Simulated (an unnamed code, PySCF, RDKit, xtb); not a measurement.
**C2H6MoO3: ranking a sample of isomers**

A sample of isomers of C2H6MoO3 is drawn. Aim: find which of them has the lowest free energy at 298.15 K, then its properties. The sample is small against all isomers, and the most stable one of this formula need not be in it. One structure proposed beforehand is put among the starts (marked given), to see whether the search confirms or beats it.

The funnel: GFN2-xTB relaxations, single points with a density functional, relaxations at PBE0-D4/def2-SVP, harmonic vibrations (at GFN2-xTB), and a last energy at a higher level. All values are calculated.

1 further run of the same task is left out (set aside as unsound or not needed).

## Step 1: Possible bonding patterns

Isomers were drawn by moving bonds and hydrogen atoms under normal valences; this is a sample, not all of them. O–O, O–halogen and N–halogen bonds and N–N–N chains are not drawn. That gives 1 candidate.

| label | SMILES | spin |
| --- | --- | --- |
| c535 | C[O][Mo]([CH3])(=[O])=[O] | singlet |

Candidates are built by distance geometry, with a force field where one applies, in up to four conformers (letters a to d). 6 more come from a given structure, shaken or with two atoms exchanged.

## Step 2: First filter: tight binding

All 9 starts are relaxed the same way. One of them, c535c (drawn by moving bonds, embedded by distance geometry and UFF), in full:

Input file start.xyz:

```xyz
12
c535c
C     -1.470759     2.317213    -0.549517
C      2.089672     1.312307     2.303307
Mo     0.403368     0.903922     0.943673
O     -0.397582     2.672118     0.250693
O      0.975607    -0.110699    -0.479209
O     -0.945314    -0.030476     1.858062
H     -1.036553     1.682112    -1.397998
H     -2.203140     1.731724     0.028057
H     -1.899261     3.216905    -0.983897
H      2.482021     0.348420     2.687194
H      1.692009     1.925124     3.149085
H      2.854625     1.852316     1.782518
```

Launch:

```bash
$ xtb start.xyz --gfn 2 --opt
```

Output (excerpt; [...] marks lines left out):

```text
* xtb version 6.7.1
[...]
          :  # basis functions                  36          :
[...]
          :  # electrons                        38          :
[...]
          :  Hamiltonian                  GFN2-xTB          :
[...]
          :  net charge                          0          :
          :  unpaired electrons                  0          :
[...]
   *** convergence criteria satisfied after 16 iterations ***
[...]
   *** GEOMETRY OPTIMIZATION CONVERGED AFTER 23 ITERATIONS ***
[...]
   *** convergence criteria satisfied after 3 iterations ***
[...]
         ::                     SUMMARY                     ::
         :::::::::::::::::::::::::::::::::::::::::::::::::::::
         :: total energy             -21.670235307798 Eh    ::
         :: gradient norm              0.000967262429 Eh/a0 ::
         :: HOMO-LUMO gap              4.005696007765 eV    ::
         ::.................................................::
         :: SCC energy               -21.843541909971 Eh    ::
         :: -> isotropic ES            0.133032601946 Eh    ::
         :: -> anisotropic ES          0.004713468514 Eh    ::
         :: -> anisotropic XC          0.004219115286 Eh    ::
         :: -> dispersion             -0.007484733411 Eh    ::
         :: repulsion energy           0.173306602173 Eh    ::
         :: add. restraining           0.000000000000 Eh    ::
         :: total charge               0.000000000000 e     ::
         :::::::::::::::::::::::::::::::::::::::::::::::::::::
[...]
        19        2.0000           -0.4119026             -11.2084 (HOMO)
        20                         -0.2646960              -7.2027 (LUMO)
[...]
     #   Z          covCN         q      C6AA      α(0)
     1   6          3.652     0.057    19.915     6.409
     2   6          3.675    -0.199    24.689     7.120
     3  42          3.348     1.003   342.243    44.510
     4   8          1.656    -0.344    19.791     6.005
     5   8          0.804    -0.514    24.126     6.584
     6   8          0.804    -0.514    24.125     6.584
     7   1          0.923     0.072     2.062     2.245
     8   1          0.923     0.072     2.069     2.249
     9   1          0.924     0.075     2.035     2.231
    10   1          0.924     0.109     1.703     2.041
    11   1          0.924     0.091     1.868     2.137
    12   1          0.924     0.092     1.863     2.135
[...]
     #   Z sym  total        # sym  WBO       # sym  WBO       # sym  WBO
 ---------------------------------------------------------------------------
     1   6      3.936 --     4      0.980     8      0.955     7      0.955
                             9      0.954
     2   6      3.976 --     3      1.092    10      0.919    12      0.918
                            11      0.918
     3  42      6.858 --     6      2.077     5      2.077     4      1.265
                             2      1.092
     4   8      2.425 --     3      1.265     1      0.980
     5   8      2.314 --     3      2.077     6      0.109
     6   8      2.314 --     3      2.077     5      0.109
     7   1      0.995 --     1      0.955
     8   1      0.995 --     1      0.955
     9   1      0.994 --     1      0.954
    10   1      0.988 --     2      0.919
[...]
molecular dipole:
                 x           y           z       tot (Debye)
 q only:       -0.362       2.311      -0.335
   full:       -0.765       2.682      -0.671       7.292
molecular quadrupole (traceless):
[...]
          | TOTAL ENERGY              -21.670235307798 Eh   |
          | GRADIENT NORM               0.000967262429 Eh/α |
          | HOMO-LUMO GAP               4.005696007765 eV   |
           -------------------------------------------------
[...]
```

## Step 3: What the search left

9 of the 9 relaxations converged; the search merged 5 into others by its test of bonds and energy. 4 distinct structures remain:

| label | start | SMILES after | spin | energy (kcal/mol) | note |
| --- | --- | --- | --- | --- | --- |
| c535c | drawn | C[O][Mo]([CH3])(=[O])=[O] | singlet | 0.0 |  |
| c902 | altered | [CH3][C]1[O][MoH]1[O].[OH2] ‡ | singlet | 13.7 | loosely bound |
| c609 | altered | [CH3].[CH3][O][Mo]([O])[O] ‡ | triplet | 77.0 | fell apart |
| c667 | altered | [C][MoH]([O])[O][CH3].[OH2] ‡ | singlet | 108.8 | fell apart |

‡ marks the bonded skeleton alone, with all bonds drawn single: no Lewis structure was assigned that passes a check against the bond lengths.

GFN2-xTB has no spin polarisation, so it can't rank spin states and is rough for open shells.

## Step 4: Single points on the low minima

A choice of the minima (the low ones first, few conformers of a pattern, up to a cap) and the lowest that fell apart get a single point at r2SCAN-D4/def2-SVP on the tight-binding geometry, and one at HF/STO-3G for comparison. Some singlets are also tried as triplets at the same geometry (label ending in t). Labels ending in rt stand at geometries of the second relaxation in the next step. The first, c535c:

Input file input.yaml:

```yaml
crystal:
  periodic: [false, false, false]
  atoms:
    - {symbol: C, position_ang: [-1.353314, 2.480812, -0.493362]}
    - {symbol: C, position_ang: [1.742325, 1.441530, 2.047694]}
    - {symbol: Mo, position_ang: [0.331497, 0.274649, 0.916403]}
    - {symbol: O, position_ang: [-0.560671, 1.548733, 0.164269]}
    - {symbol: O, position_ang: [1.412524, -0.562076, 0.013798]}
    - {symbol: O, position_ang: [-0.350494, -0.523028, 2.174110]}
    - {symbol: H, position_ang: [-1.306457, 2.315143, -1.578879]}
    - {symbol: H, position_ang: [-2.395281, 2.395043, -0.153306]}
    - {symbol: H, position_ang: [-0.987126, 3.491451, -0.272109]}
    - {symbol: H, position_ang: [2.408535, 0.797719, 2.631140]}
    - {symbol: H, position_ang: [1.230827, 2.108614, 2.753678]}
    - {symbol: H, position_ang: [2.372328, 2.052396, 1.388532]}
basis:
  gaussian: {orbitals: def2-SVP}
magnetization: {spin_polarized: false}
hamiltonian: {xc: {name: r2SCAN}, dispersion: d4}
scf: {lower_state_search: "off"}
output: {orbitals: {seedname: orbitals}}
```

Launch:

```bash
$ dft run input.yaml --threads 2 --pin off --max-ram 6090MiB --events-out events.jsonl --progress --plain --runs-dir runs
```

Output (excerpt; [...] marks lines left out):

```text
Warning: RAYON_NUM_THREADS=2 ignored (pool sized by the plan → 2); use --threads N
Functional definition: r2SCAN
  name "r2SCAN"
[...]
1396 factors; their error is unknown
[...]
mean field -10161.78359287 eV, -373.4386591336 hartree, gradient 4.4e-6 eV, S^2 0.000000; 0 other end points of the search recorded, 0 dependent functions left out
reference -10161.78361692 eV, -373.4386600174 hartree; 28, 28 occupied and 103, 103 virtual orbitals, 1396 factors
Total energy: -10161.85483937 eV, -373.4412773944 hartree
Checks for a lower state left out: stability, starts, cluster_reference, orbital_swaps, neighbouring_geometries, increment
```

Wall time 3.9 s (2 threads of Arm Neoverse V1, shared host); peak memory 0.16 GiB.

Relative energies in kcal/mol, each column from its lowest structure that stays in one piece:

| label | SMILES | spin | GFN2-xTB | HF/STO-3G | r2SCAN-D4/def2-SVP |
| --- | --- | --- | --- | --- | --- |
| c535c | C[O][Mo]([CH3])(=[O])=[O] | singlet | 0.0 | 0.0 | 0.0 |
| c902 | [CH3][C]1[O][MoH]1[O].[OH2] ‡ | singlet | 13.7 | 91.9 | 64.7 |
| c609 | [CH3].[CH3][O][Mo]([O])[O] ‡ | triplet | 77.0 | 57.6 | 69.5 |
| c535art | [CH3][O][Mo]([CH3])([O])[O] ‡ | triplet | – | – | 75.4 |
| c902t | [CH3][C]1[O][MoH]1[O].[OH2] ‡ | triplet | – | – | 101.8 |

‡ marks the bonded skeleton alone, with all bonds drawn single: no Lewis structure was assigned that passes a check against the bond lengths.

## Step 5: A second relaxation of flagged starts

The search flagged some starts as rearranged, broken or without a Lewis structure after GFN2-xTB; these are relaxed at r2SCAN-D4/def2-SVP instead (label ending in r). For c535ar the bonds had in fact survived in a start of the same pattern, so nothing was lost. The first, c535ar:

Input file input.yaml:

```yaml
crystal:
  periodic: [false, false, false]
  atoms:
    - {symbol: C, position_ang: [-0.024800, -0.010700, 1.888000]}
    - {symbol: C, position_ang: [-0.223600, -0.981700, -1.457700]}
    - {symbol: Mo, position_ang: [0.218700, 1.008700, -0.685600]}
    - {symbol: O, position_ang: [-0.432400, 1.217500, 1.234400]}
    - {symbol: O, position_ang: [-0.494100, 2.279300, -1.740600]}
    - {symbol: O, position_ang: [2.059000, 1.204000, -0.697100]}
    - {symbol: H, position_ang: [-0.709800, -0.783500, 1.536500]}
    - {symbol: H, position_ang: [-0.144500, 0.177400, 2.966200]}
    - {symbol: H, position_ang: [0.984700, -0.199500, 1.680100]}
    - {symbol: H, position_ang: [-1.361800, -1.195800, -1.203500]}
    - {symbol: H, position_ang: [0.327700, -1.763400, -0.951700]}
    - {symbol: H, position_ang: [-0.122100, -1.007400, -2.535200]}
basis:
  gaussian:
    orbitals: def2-SVP
hamiltonian:
  xc: {name: r2SCAN}
  dispersion: d4
scf:
  lower_state_search: off
relax:
  f_tol: 0.01
output:
  orbitals: {seedname: orbitals}
```

Launch:

```bash
$ dft run input.yaml --threads 2 --pin off --max-ram 6090MiB --events-out events.jsonl --progress --plain --runs-dir runs
```

Output (excerpt; [...] marks lines left out):

```text
Warning: RAYON_NUM_THREADS=2 ignored (pool sized by the plan → 2); use --threads N
[...]
[... 2 set-up lines as earlier in the session ...]
[...]
1396 factors; their error is unknown
[...]
mean field -10160.79445592 eV, -373.4023090211 hartree, gradient 7.5e-6 eV, S^2 0.000000; 0 other end points of the search recorded, 0 dependent functions left out
[...]
reference -10160.79448119 eV, -373.4023099499 hartree; 28, 28 occupied and 103, 103 virtual orbitals, 1396 factors
relax step   1: F+E_penalty+E_count = -10160.86568607 eV  Δ(F+E_penalty+E_count) = +0.000e0 eV  max|allowed force component| = 5.966e0 eV/Å  Δτ_max = 0.0000 Å  (24 SCF iters, accepted)
[...]
relax step   6: F+E_penalty+E_count = -10162.60838946 eV  Δ(F+E_penalty+E_count) = -3.752e-2 eV  max|allowed force component| = 6.374e-1 eV/Å  Δτ_max = 0.1898 Å  (24 SCF iters, accepted)
[...]
Atom 3 at    -0.269324     0.140750     1.015770 Å, force     0.001524    -0.003079     0.009135 eV/Å
Atom 4 at    -0.557727     2.041086    -1.229510 Å, force     0.000273     0.000843    -0.000962 eV/Å
Atom 5 at     1.895370     0.828079    -0.877905 Å, force     0.001107    -0.000164    -0.000769 eV/Å
Atom 6 at    -0.425251    -0.692636     2.876383 Å, force     0.002961     0.004612    -0.003240 eV/Å
Atom 7 at    -0.306680     1.093751     2.845810 Å, force     0.002800    -0.005160    -0.001945 eV/Å
Atom 8 at     1.152533     0.088336     2.527394 Å, force    -0.003748     0.000776     0.000005 eV/Å
Atom 9 at    -1.440195    -1.029828    -1.966961 Å, force     0.001502     0.000404     0.000423 eV/Å
Atom 10 at     0.167686    -1.823643    -1.754232 Å, force    -0.001050     0.001549    -0.000402 eV/Å
Atom 11 at    -0.077531    -0.615032    -3.060059 Å, force    -0.000553    -0.001136     0.001052 eV/Å
Dipole moment:    -0.195127    -0.550775     0.543245 e Å
Checks for a lower state left out: stability, starts, cluster_reference, orbital_swaps, neighbouring_geometries, increment
```

Wall time 100 s (2 threads of Arm Neoverse V1, shared host); peak memory 0.17 GiB.

Energies at r2SCAN-D4/def2-SVP after that relaxation, from the lowest structure of the screen (which was not relaxed at this level):

| label | SMILES | spin | energy (kcal/mol) |
| --- | --- | --- | --- |
| c535ar | [CH3][O][Mo]([CH3])([O])[O] ‡ | singlet | -19.1 |

‡ marks the bonded skeleton alone, with all bonds drawn single: no Lewis structure was assigned that passes a check against the bond lengths.

## Step 6: Refinement at PBE0-D4/def2-SVP

3 candidates are relaxed at PBE0-D4/def2-SVP (chosen among the lowest in one piece). The first, c535ar:

Input file input.yaml:

```yaml
crystal:
  periodic: [false, false, false]
  atoms:
    - symbol: C
      position_ang: [0.061511, 0.163531, 2.382104]
    - symbol: C
      position_ang: [-0.348045, -0.887679, -2.027266]
    - symbol: Mo
      position_ang: [0.224651, 0.638185, -0.697727]
    - symbol: O
      position_ang: [-0.269324, 0.140750, 1.015770]
    - symbol: O
      position_ang: [-0.557727, 2.041086, -1.229510]
    - symbol: O
      position_ang: [1.895370, 0.828079, -0.877905]
    - symbol: H
      position_ang: [-0.425251, -0.692636, 2.876383]
    - symbol: H
      position_ang: [-0.306680, 1.093751, 2.845810]
    - symbol: H
      position_ang: [1.152533, 0.088336, 2.527394]
    - symbol: H
      position_ang: [-1.440195, -1.029828, -1.966961]
    - symbol: H
      position_ang: [0.167686, -1.823643, -1.754232]
    - symbol: H
      position_ang: [-0.077531, -0.615032, -3.060059]
basis:
  gaussian: {orbitals: def2-SVP}
hamiltonian: {xc: pbe0, dispersion: d4}
scf: {lower_state_search: off}
relax: {f_tol: 0.006}
```

Launch:

```bash
$ dft run input.yaml --threads 2 --pin off --max-ram 6090MiB --events-out events.jsonl --progress --plain --runs-dir runs
```

Output (excerpt; [...] marks lines left out):

```text
Warning: RAYON_NUM_THREADS=2 ignored (pool sized by the plan → 2); use --threads N
[...]
Functional definition: PBE0
  name "PBE0"
[...]
1443 factors; integrals over basis functions are off by at most 4.0e-4 eV
[...]
mean field -10155.80964960 eV, -373.2191207679 hartree, gradient 4.7e-6 eV, S^2 0.000000; 0 other end points of the search recorded, 0 dependent functions left out
[...]
reference -10155.80970423 eV, -373.2191227753 hartree; 28, 28 occupied and 103, 103 virtual orbitals, 1443 factors
relax step   1: F+E_penalty+E_count = -10156.04154546 eV  Δ(F+E_penalty+E_count) = +0.000e0 eV  max|allowed force component| = 8.742e-1 eV/Å  Δτ_max = 0.0000 Å  (19 SCF iters, accepted)
[...]
relax step   5: F+E_penalty+E_count = -10156.05874937 eV  Δ(F+E_penalty+E_count) = -2.345e-4 eV  max|allowed force component| = 2.394e-2 eV/Å  Δτ_max = 0.0050 Å  (18 SCF iters, accepted)
[...]
Atom 3 at    -0.195809     0.122489     1.010755 Å, force     0.001960     0.002761    -0.000664 eV/Å
Atom 4 at    -0.537661     2.025247    -1.202880 Å, force    -0.001054    -0.000522    -0.002154 eV/Å
Atom 5 at     1.898786     0.822100    -0.932776 Å, force    -0.000377     0.000943     0.000065 eV/Å
Atom 6 at    -0.428543    -0.701411     2.861485 Å, force    -0.000037     0.000330     0.000630 eV/Å
Atom 7 at    -0.363148     1.085208     2.821676 Å, force     0.000645    -0.001670    -0.000809 eV/Å
Atom 8 at     1.137611     0.124448     2.590235 Å, force    -0.002187     0.000105    -0.000921 eV/Å
Atom 9 at    -1.443326    -1.025341    -1.938142 Å, force    -0.000228    -0.000734    -0.000676 eV/Å
Atom 10 at     0.167834    -1.819053    -1.771137 Å, force     0.000514     0.001573     0.001010 eV/Å
Atom 11 at    -0.109520    -0.603183    -3.061793 Å, force    -0.000465    -0.000689    -0.000818 eV/Å
Dipole moment:    -0.210932    -0.539639     0.537253 e Å
Checks for a lower state left out: stability, starts, cluster_reference, orbital_swaps, neighbouring_geometries, increment
```

Run time: 70 s. Hardware: 2 threads of Arm Neoverse V1, shared host; peak memory 0.32 GiB.

Energy change by step (eV): 0.0000, -0.0160, -0.0169, -0.0170, -0.0172, -0.0173, -0.0174, -0.0174, -0.0175, -0.0175, -0.0175, -0.0175, -0.0175, -0.0175, -0.0176, -0.0176, -0.0176.

After the run. Bond lengths: C2–Mo3 2.101 Å, C1–O4 1.396 Å, Mo3–O4 1.841 Å, Mo3–O5 1.677 Å, Mo3–O6 1.676 Å, C1–H7 1.101 Å, C1–H8 1.102 Å, C1–H9 1.103 Å, C2–H10 1.102 Å, C2–H11 1.102 Å, C2–H12 1.101 Å. Some angles: C2–Mo3–O4 108.5°, C2–Mo3–O5 106.0°, C2–Mo3–O6 106.1°, O4–Mo3–O5 113.3°, O4–Mo3–O6 113.5°, O5–Mo3–O6 109.1°, C1–O4–Mo3 149.6°, Mo3–C2–H10 109.1°, Mo3–C2–H11 109.3°, Mo3–C2–H12 110.3°.

## Step 7: The relaxed candidates

In the column r2SCAN-D4/def2-SVP, labels ending in r are relaxed at that level and the others are single points on GFN2-xTB geometries, so part of their difference is relaxation.

| label | spin | r2SCAN-D4/def2-SVP (kcal/mol) | PBE0-D4/def2-SVP, relaxed (kcal/mol) | time | note |
| --- | --- | --- | --- | --- | --- |
| c535ar | singlet | -19.1 | 0.0 | 70 s |  |
| c535c | singlet | 0.0 | 0.0 | 47 s | same minimum as c535ar |
| c902 | singlet | 64.7 | 50.3 | 2.2 min | rearranged to [CH3][C]1[O][MoH]1([O])[OH2] ‡ |

‡ marks the bonded skeleton alone, with all bonds drawn single: no Lewis structure was assigned that passes a check against the bond lengths.

c535ar: Bond lengths: C2–Mo3 2.101 Å, C1–O4 1.396 Å, Mo3–O4 1.841 Å, Mo3–O5 1.677 Å, Mo3–O6 1.676 Å, C1–H7 1.101 Å, C1–H8 1.102 Å, C1–H9 1.103 Å, C2–H10 1.102 Å, C2–H11 1.102 Å, C2–H12 1.101 Å. Some angles: C2–Mo3–O4 108.5°, C2–Mo3–O5 106.0°, C2–Mo3–O6 106.1°, O4–Mo3–O5 113.3°, O4–Mo3–O6 113.5°, O5–Mo3–O6 109.1°, C1–O4–Mo3 149.6°, Mo3–C2–H10 109.1°, Mo3–C2–H11 109.3°, Mo3–C2–H12 110.3°.

c535c: Bond lengths: C2–Mo3 2.101 Å, C1–O4 1.395 Å, Mo3–O4 1.839 Å, Mo3–O5 1.676 Å, Mo3–O6 1.676 Å, C1–H7 1.102 Å, C1–H8 1.102 Å, C1–H9 1.101 Å, C2–H10 1.101 Å, C2–H11 1.102 Å, C2–H12 1.102 Å. Some angles: C2–Mo3–O4 108.6°, C2–Mo3–O5 106.1°, C2–Mo3–O6 106.1°, O4–Mo3–O5 113.4°, O4–Mo3–O6 113.4°, O5–Mo3–O6 108.9°, C1–O4–Mo3 151.6°, Mo3–C2–H10 110.3°, Mo3–C2–H11 109.2°, Mo3–C2–H12 109.2°.

c902: Bond lengths: C1–C2 1.478 Å, C2–Mo3 1.918 Å, Mo3–O4 2.212 Å, Mo3–O5 1.667 Å, C2–O6 1.294 Å, Mo3–O6 2.085 Å, C1–H7 1.103 Å, C1–H8 1.097 Å, C1–H9 1.102 Å, Mo3–H10 1.704 Å, O4–H11 0.968 Å, O4–H12 0.966 Å. Some angles: C1–C2–Mo3 156.0°, C1–C2–O6 123.2°, Mo3–C2–O6 78.3°, C2–Mo3–O4 117.1°, C2–Mo3–O5 115.5°, C2–Mo3–O6 37.4°, O4–Mo3–O5 121.4°, O4–Mo3–O6 80.9°, O5–Mo3–O6 138.1°, C2–O6–Mo3 64.3°.

## Step 8: Vibrations and thermal terms

The lowest few go on as finalists. In this search the thermal terms come from GFN2-xTB at its own nearest minimum. The first, c535ar:

Input file start.xyz:

```xyz
12
c535ar
C      0.055343     0.164674     2.383038
C     -0.354198    -0.882677    -2.025662
Mo     0.249628     0.632398    -0.700998
O     -0.195809     0.122489     1.010755
O     -0.537661     2.025247    -1.202880
O      1.898786     0.822100    -0.932776
H     -0.428543    -0.701411     2.861485
H     -0.363148     1.085208     2.821676
H      1.137611     0.124448     2.590235
H     -1.443326    -1.025341    -1.938142
H      0.167834    -1.819053    -1.771137
H     -0.109520    -0.603183    -3.061793
```

Launch:

```bash
$ xtb start.xyz --gfn 2 --ohess tight
```

Output (excerpt; [...] marks lines left out):

```text
* xtb version 6.7.1
[...]
          :  # basis functions                  36          :
[...]
          :  # electrons                        38          :
[...]
          :  Hamiltonian                  GFN2-xTB          :
[...]
          :  net charge                          0          :
          :  unpaired electrons                  0          :
[...]
   *** convergence criteria satisfied after 16 iterations ***
[...]
   *** GEOMETRY OPTIMIZATION CONVERGED AFTER 19 ITERATIONS ***
[...]
   *** convergence criteria satisfied after 3 iterations ***
[...]
         ::                     SUMMARY                     ::
         :::::::::::::::::::::::::::::::::::::::::::::::::::::
         :: total energy             -21.670233133175 Eh    ::
         :: gradient norm              0.000481183972 Eh/a0 ::
         :: HOMO-LUMO gap              4.008121835071 eV    ::
         ::.................................................::
         :: SCC energy               -21.843472237538 Eh    ::
         :: -> isotropic ES            0.133010866513 Eh    ::
         :: -> anisotropic ES          0.004723213219 Eh    ::
         :: -> anisotropic XC          0.004237279130 Eh    ::
         :: -> dispersion             -0.007485857347 Eh    ::
         :: repulsion energy           0.173239104363 Eh    ::
         :: add. restraining           0.000000000000 Eh    ::
         :: total charge              -0.000000000000 e     ::
         :::::::::::::::::::::::::::::::::::::::::::::::::::::
[...]
        19        2.0000           -0.4118660             -11.2074 (HOMO)
        20                         -0.2645703              -7.1993 (LUMO)
[...]
molecular dipole:
                 x           y           z       tot (Debye)
 q only:       -0.772      -1.635       1.525
   full:       -0.814      -1.701       2.166       7.300
molecular quadrupole (traceless):
[...]
          | TOTAL ENERGY              -21.670233133175 Eh   |
          | TOTAL ENTHALPY            -21.579922055370 Eh   |
          | TOTAL FREE ENERGY         -21.625239923423 Eh   |
          | GRADIENT NORM               0.000481207740 Eh/α |
[...]
```

[end of part 1 of 2]
